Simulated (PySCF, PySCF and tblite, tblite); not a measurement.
# C₇H₁₂O: a path driven as ring inversion, and NMR exchange, part 3 of 3

PySCF and tblite. Atoms count from 0. The steps go on from the part before.

## 16. Single-point energy, minimum 2: PBE0/pcSseg-1 in chloroform

Job settings and geometry (Å):

```
{"job": {"kind": "sp", "xc": "PBE0", "basis": "pcSseg-1", "solvent": "chloroform", "pop": false}, "charge": 0, "multiplicity": 1}
O      1.596922     1.296101    -1.439108
C      1.302609     0.711687    -0.427517
C      1.602733    -0.755593    -0.212630
C      0.361213    -1.619292    -0.473794
C     -0.890197    -1.173181     0.282715
C     -1.460946     0.147752    -0.245183
C     -0.936969     1.399788     0.463097
C      0.578562     1.376105     0.723309
H      1.943928    -0.909430     0.812374
H      2.393896    -1.060852    -0.899800
H      0.144436    -1.608744    -1.544285
H      0.602135    -2.647896    -0.195431
H     -0.679360    -1.094657     1.350566
H     -1.643953    -1.954037     0.157880
H     -2.548716     0.139485    -0.146188
H     -1.235926     0.221399    -1.311425
H     -1.446912     1.521430     1.421169
H     -1.179971     2.265132    -0.155031
H      0.936262     2.401903     0.823628
H      0.787374     0.841238     1.649016
```

Output:

```text
coarse grid: 16128 points
cycle   1  E = -348.5579928676  dE =  1.033e+00  |g| = 7.842e-01  |ddm| = 3.904e+00
cycle   2  E = -348.3140816812  dE =  2.439e-01  |g| = 1.395e+00  |ddm| = 1.823e+00
cycle   3  E = -348.6768980533  dE = -3.628e-01  |g| = 1.738e-01  |ddm| = 1.319e+00
cycle   4  E = -348.6835337272  dE = -6.636e-03  |g| = 5.322e-02  |ddm| = 1.744e-01
cycle   5  E = -348.6841675816  dE = -6.339e-04  |g| = 9.175e-03  |ddm| = 5.054e-02
cycle   6  E = -348.6841850580  dE = -1.748e-05  |g| = 2.846e-03  |ddm| = 9.804e-03
cycle   7  E = -348.6841867241  dE = -1.666e-06  |g| = 7.553e-04  |ddm| = 2.754e-03
final grid: 154128 points
cycle   8  E = -348.7464597664  dE = -8.525e-05  |g| = 1.327e-02  |ddm| = 5.170e-02
cycle   9  E = -348.7463901140  dE =  6.965e-05  |g| = 2.317e-02  |ddm| = 2.643e-02
cycle  10  E = -348.7464970774  dE = -1.070e-04  |g| = 2.670e-03  |ddm| = 1.758e-02
cycle  11  E = -348.7464984724  dE = -1.395e-06  |g| = 4.213e-04  |ddm| = 2.126e-03
cycle  12  E = -348.7464985115  dE = -3.909e-08  |g| = 8.490e-05  |ddm| = 4.883e-04
cycle  13  E = -348.7464985130  dE = -1.493e-09  |g| = 2.482e-05  |ddm| = 9.839e-05
cycle  14  E = -348.7464985131  dE = -1.462e-10  |g| = 3.467e-06  |ddm| = 2.015e-05
converged SCF energy = -348.7464985131
```

Run time: 22 s. Hardware: 1 thread of Intel Xeon Platinum 8175M at 2.50GHz, shared host; peak memory 0.75 GiB.

In short: HOMO -7.08 eV, LUMO -0.45 eV; dipole 3.70 D.

Single-point energy, saddle of leg 3: PBE0/pcSseg-1 in chloroform:

Job settings and geometry (Å):

```
{"job": {"kind": "sp", "xc": "PBE0", "basis": "pcSseg-1", "solvent": "chloroform", "pop": false}, "charge": 0, "multiplicity": 1}
O      1.601058     1.136246    -1.581833
C      1.291075     0.700569    -0.501730
C      1.539804    -0.739385    -0.111064
C      0.350800    -1.609376    -0.532302
C     -0.953835    -1.197898     0.143793
C     -1.441758     0.191024    -0.279066
C     -0.917403     1.339777     0.584230
C      0.614277     1.547471     0.554515
H      1.690983    -0.824536     0.965234
H      2.433550    -1.090928    -0.629793
H      0.231503    -1.546405    -1.616077
H      0.575719    -2.648083    -0.279963
H     -0.833926    -1.231009     1.229127
H     -1.715181    -1.934493    -0.123173
H     -2.532612     0.215071    -0.216179
H     -1.173790     0.367260    -1.322881
H     -1.238004     1.176492     1.615179
H     -1.398437     2.255029     0.236137
H      0.833810     2.594069     0.339850
H      1.042366     1.299106     1.525995
```

Output:

```text
coarse grid: 16128 points
cycle   1  E = -348.5572512962  dE =  1.031e+00  |g| = 7.848e-01  |ddm| = 3.907e+00
cycle   2  E = -348.3123386917  dE =  2.449e-01  |g| = 1.397e+00  |ddm| = 1.832e+00
cycle   3  E = -348.6763092032  dE = -3.640e-01  |g| = 1.737e-01  |ddm| = 1.327e+00
cycle   4  E = -348.6829508342  dE = -6.642e-03  |g| = 5.301e-02  |ddm| = 1.743e-01
cycle   5  E = -348.6835808406  dE = -6.300e-04  |g| = 9.167e-03  |ddm| = 5.006e-02
cycle   6  E = -348.6835982964  dE = -1.746e-05  |g| = 2.851e-03  |ddm| = 9.745e-03
cycle   7  E = -348.6835999687  dE = -1.672e-06  |g| = 7.521e-04  |ddm| = 2.750e-03
final grid: 154128 points
cycle   8  E = -348.7455056858  dE = -6.176e-05  |g| = 1.318e-02  |ddm| = 4.383e-02
cycle   9  E = -348.7454342546  dE =  7.143e-05  |g| = 2.333e-02  |ddm| = 2.640e-02
cycle  10  E = -348.7455424651  dE = -1.082e-04  |g| = 2.559e-03  |ddm| = 1.760e-02
cycle  11  E = -348.7455437755  dE = -1.310e-06  |g| = 3.494e-04  |ddm| = 2.016e-03
cycle  12  E = -348.7455438021  dE = -2.663e-08  |g| = 7.292e-05  |ddm| = 4.069e-04
cycle  13  E = -348.7455438032  dE = -1.092e-09  |g| = 2.346e-05  |ddm| = 8.641e-05
cycle  14  E = -348.7455438033  dE = -1.314e-10  |g| = 3.466e-06  |ddm| = 1.987e-05
converged SCF energy = -348.7455438033
```

It took 22 s on 1 thread of Intel Xeon Platinum 8175M at 2.50GHz, shared host; peak memory 0.75 GiB.

This run: HOMO -7.09 eV, LUMO -0.46 eV; dipole 3.67 D.

## 17. Single-point energy, minimum 3: PBE0/pcSseg-1 in chloroform

Job settings and geometry (Å):

```
{"job": {"kind": "sp", "xc": "PBE0", "basis": "pcSseg-1", "solvent": "chloroform", "pop": false}, "charge": 0, "multiplicity": 1}
O      2.198131     0.946132    -1.325165
C      1.478074     0.652916    -0.402105
C      1.451448    -0.745893     0.165441
C      0.356735    -1.559116    -0.541120
C     -1.047525    -1.274811    -0.017110
C     -1.484670     0.184487    -0.140012
C     -0.741691     1.122898     0.814553
C      0.556116     1.672421     0.226746
H      1.278406    -0.735175     1.240941
H      2.419416    -1.206994    -0.039692
H      0.402123    -1.351002    -1.612504
H      0.568205    -2.621712    -0.402494
H     -1.107993    -1.575563     1.032197
H     -1.750160    -1.898273    -0.575402
H     -2.553487     0.232881     0.080813
H     -1.345890     0.524407    -1.168214
H     -0.546683     0.601185     1.753409
H     -1.381626     1.975991     1.050546
H      0.337841     2.428763    -0.531008
H      1.134250     2.168420     1.013367
```

Output:

```text
coarse grid: 16128 points
cycle   1  E = -348.5599707824  dE =  1.041e+00  |g| = 7.915e-01  |ddm| = 3.901e+00
cycle   2  E = -348.3091409634  dE =  2.508e-01  |g| = 1.410e+00  |ddm| = 1.903e+00
cycle   3  E = -348.6814977786  dE = -3.724e-01  |g| = 1.751e-01  |ddm| = 1.384e+00
cycle   4  E = -348.6882332536  dE = -6.735e-03  |g| = 5.350e-02  |ddm| = 1.776e-01
cycle   5  E = -348.6888763272  dE = -6.431e-04  |g| = 9.229e-03  |ddm| = 5.173e-02
cycle   6  E = -348.6888940822  dE = -1.776e-05  |g| = 2.933e-03  |ddm| = 9.887e-03
cycle   7  E = -348.6888958583  dE = -1.776e-06  |g| = 7.376e-04  |ddm| = 2.978e-03
final grid: 154128 points
cycle   8  E = -348.7508229244  dE = -7.368e-05  |g| = 1.366e-02  |ddm| = 4.299e-02
cycle   9  E = -348.7507465199  dE =  7.640e-05  |g| = 2.417e-02  |ddm| = 2.773e-02
cycle  10  E = -348.7508620359  dE = -1.155e-04  |g| = 2.585e-03  |ddm| = 1.871e-02
cycle  11  E = -348.7508633662  dE = -1.330e-06  |g| = 4.036e-04  |ddm| = 2.084e-03
cycle  12  E = -348.7508634023  dE = -3.611e-08  |g| = 7.995e-05  |ddm| = 4.678e-04
cycle  13  E = -348.7508634036  dE = -1.328e-09  |g| = 2.416e-05  |ddm| = 9.279e-05
cycle  14  E = -348.7508634038  dE = -1.378e-10  |g| = 3.683e-06  |ddm| = 2.083e-05
converged SCF energy = -348.7508634038
```

Run time: 22 s. Hardware: 1 thread of Intel Xeon Platinum 8175M at 2.50GHz, shared host; peak memory 0.75 GiB.

Key values: HOMO -7.10 eV, LUMO -0.37 eV; dipole 3.80 D.

## 18. Kinetics and line shapes

Job settings and geometry (Å):

```
{"job": {"smiles": "O=C1CCCCCC1", "charge": 0, "mult": 1, "motion": "ring", "what": "7-membered ring", "atoms": [1, 2, 3, 4, 5, 6, 7], "ring": [1, 2, 3, 4, 5, 6, 7], "study": "path", "level": {"kind": "nmr", "xc": "PBE0", "basis": "pcSseg-1", "solvent": "chloroform"}, "fields": [90, 100, 900], "first": 3, "seed": 49, "kind": "path"}, "charge": 0, "multiplicity": 1}
O      2.695028     1.398976    -0.160507
C      1.624324     0.843547    -0.099903
C      1.420605    -0.516963    -0.723404
C      0.505922    -1.479629     0.035335
C     -0.979031    -1.283616    -0.261532
C     -1.584601    -0.045401     0.391184
C     -0.922027     1.265303    -0.026774
C      0.453865     1.490881     0.601825
H      2.412567    -0.957851    -0.847738
H      1.019554    -0.349980    -1.727786
H      0.777160    -2.496064    -0.259254
H      0.684867    -1.395599     1.108802
H     -1.525083    -2.159978     0.096536
H     -1.122999    -1.230257    -1.343559
H     -1.527371    -0.144094     1.478060
H     -2.643309    -0.002003     0.123708
H     -1.570075     2.085984     0.289692
H     -0.847231     1.313525    -1.114668
H      0.672099     2.559997     0.657491
H      0.450589     1.113898     1.629193
```

Output:

```text
stationary points (kcal/mol above the start)
  n  kind          group   xTB      DFT    lowest mode
  0  minimum      C2       0.00     0.00      30.2
  1  saddle       C2       9.59    10.36    -210.0
  2  intermediate C1       1.72     2.76      76.0
  3  saddle       C1       6.07     7.03    -163.2
  4  intermediate C1       1.80     2.87      94.1
  5  saddle       C1       2.26     3.52     -92.0
  6  intermediate C1      -0.27     0.21      50.9
  7  minimum      C2       0.00     0.00      30.3

GFN2-xTB energies: T/K, barrier G, reaction G (kcal/mol), k forward, k back (1/s)
 150.00     9.88    -0.00     0.0125     0.0124
 200.00     9.94    -0.00       56.7       56.6
 250.00    10.03    -0.00   8.97e+03   8.95e+03
 298.15    10.12    -0.00   2.37e+05   2.36e+05
 350.00    10.24    -0.00   2.93e+06   2.93e+06
 400.00    10.37    -0.00   1.79e+07   1.78e+07
 500.00    10.67    -0.00   2.23e+08   2.22e+08

PBE0/pcSseg-1 + D3(BJ), IEF-PCM chloroform energies: T/K, barrier G, reaction G (kcal/mol), k forward, k back (1/s)
 150.00    10.65    -0.00    0.00094   0.000938
 200.00    10.71    -0.00       8.15       8.14
 250.00    10.80    -0.00    1.9e+03    1.9e+03
 298.15    10.89    -0.00   6.44e+04   6.43e+04
 350.00    11.01    -0.00   9.68e+05   9.66e+05
 400.00    11.14    -0.00   6.77e+06   6.75e+06
 500.00    11.44    -0.00   1.02e+08   1.02e+08
```

Barriers by level (kcal/mol; entropies in cal/(mol K)). Zero-point and thermal terms come from xTB in every row. ΔG‡ leaves symmetry out; the rate counts equivalent paths (a factor of 1 or 2) and all 3 saddles; effective ΔG‡, where given, is the barrier that would give that rate by Eyring's equation alone:

```tsv
level	ΔE‡	with zero-point	ΔH‡	ΔS‡	ΔG‡ (298 K)	ΔE of reaction	k at 298 K (1/s)	effective ΔG‡
GFN2-xTB	9.59	9.80	9.46	-2.2	10.12	0.00	2.4e+05	10.12
PBE0/pcSseg-1 + D3(BJ), IEF-PCM chloroform	10.36	10.58	10.23	-2.2	10.89	0.00	6.4e+04	10.89
```

Sites that the driver pairs across this motion, and where their lines would merge (no couplings; faster rotations, inversion at nitrogen or exchange between molecules can average them sooner):

```tsv
nucleus	sites: shielding (ppm)	proton frequency (MHz)	spread (Hz)	coalescence (K)	lines at 298 K
1H	H12, H15: 29.57; H13, H14: 30.28	90	64	223	1
1H	H12, H15: 29.57; H13, H14: 30.28	100	71	224	1
1H	H12, H15: 29.57; H13, H14: 30.28	900	637	247	1
1H	H10, H16: 29.77; H11, H17: 30.17	90	36	218	1
1H	H10, H16: 29.77; H11, H17: 30.17	100	40	219	1
1H	H10, H16: 29.77; H11, H17: 30.17	900	358	240	1
```

## 19. Results

This closing draws on all 3 parts.

| quantity | value |
| --- | --- |
| barrier (PBE0/pcSseg-1 + D3(BJ), IEF-PCM chloroform) | ΔE‡ 10.4, ΔG‡(298 K) 10.9 kcal/mol |
| barrier (GFN2-xTB) | ΔE‡ 9.6 kcal/mol |
| rate at 298 K | 6.4e+04 s⁻¹ |
| end of the path | the start, renumbered or mirrored |
| coalescence of 1H H12 | 247 K at 900 MHz |
| stages that failed or stayed incomplete | 1 |

What this shows: A saddle search ended well below the top of its band, so the motion through it may differ from the one first driven. The barrier is 10.4 kcal/mol at the DFT level (xTB: 9.6); with thermal terms and the count of paths the DFT value gives a rate of 6.4e+04 s⁻¹ at 298 K. An error of 1.4 kcal/mol changes that rate tenfold. The 1H lines of H12 and its partners, 637 Hz apart at 900 MHz, merge at 247 K, so by this path alone the exchange at 298 K is fast for them; other paths were not followed. It was not proven that each saddle links the two ends. Low legs of the path were not refined.
